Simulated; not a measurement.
# AlW2C: the cost of one run

Computed with an electronic-structure code (DFT PBE, scalar-relativistic, plane waves, PAW, unless a step's input says otherwise).

### 1 Starting point

Symmetry: P6_3/mmc, No. 194, hexagonal system. The conventional cell has a = 3.007 Å, b = 3.007 Å, c = 13.736 Å, α = 90.00°, β = 90.00°, γ = 120.00°. Al (site symmetry -6m2) is surrounded by 6 W at 2.80 Å and 6 Al at 3.01 Å. W (site symmetry 3m) is surrounded by 3 C at 2.13 Å. C (site symmetry -3m) has 6 W at 2.13 Å as nearest neighbours.

Coordinates:

```
CELL_PARAMETERS angstrom
3.00731 0.00000 0.00000
-1.50365 2.60441 0.00000
0.00000 0.00000 13.73553
ATOMIC_POSITIONS crystal
Al 0.66667 0.33333 0.25000
Al 0.33333 0.66667 0.75000
W 0.66667 0.33333 0.90989
W 0.33333 0.66667 0.09011
W 0.33333 0.66667 0.40989
W 0.66667 0.33333 0.59011
C 0.00000 0.00000 0.00000
C 0.00000 0.00000 0.50000
```

The start is a polymorph listed in a database, not an invented cell.

### 2 A first look at the guess

Input file input.yaml:

```yaml
crystal:
  lattice:
    - [3.00730842, 0.0, 0.0]
    - [-1.50365421, 2.60440549, 0.0]
    - [0.0, 0.0, 13.73553467]
  atoms:
    - { symbol: Al, position: [0.66666667, 0.33333333, 0.25] }
    - { symbol: Al, position: [0.33333333, 0.66666667, 0.75] }
    - { symbol: W, position: [0.66666667, 0.33333333, 0.90988702] }
    - { symbol: W, position: [0.33333333, 0.66666667, 0.09011298] }
    - { symbol: W, position: [0.33333333, 0.66666667, 0.40988702] }
    - { symbol: W, position: [0.66666667, 0.33333333, 0.59011298] }
    - { symbol: C, position: [0.0, 0.0, 0.0] }
    - { symbol: C, position: [0.0, 0.0, 0.5] }
basis:
  ecutwfc: 420
kpoints:
  mp_grid: { grid: [6, 6, 2] }
hamiltonian:
  xc: pbe
scf:
  occupations: { method: gaussian, width: 0.1 }
  lower_state_search: "off"
output:
  forces: true
  stress: true
  eigenvalues: true
```

Run with:

```console
$ dft run input.yaml --threads 1 --pin off --max-ram 2560MiB --backend cpu --events-out ev --progress --plain --runs-dir out
```

What time and memory should one allow on 1 thread of Intel Xeon Platinum 8259CL at 2.50GHz (Skylake/Cascade Lake), shared host?

About 3.9 s, with a peak of 0.44 GiB.
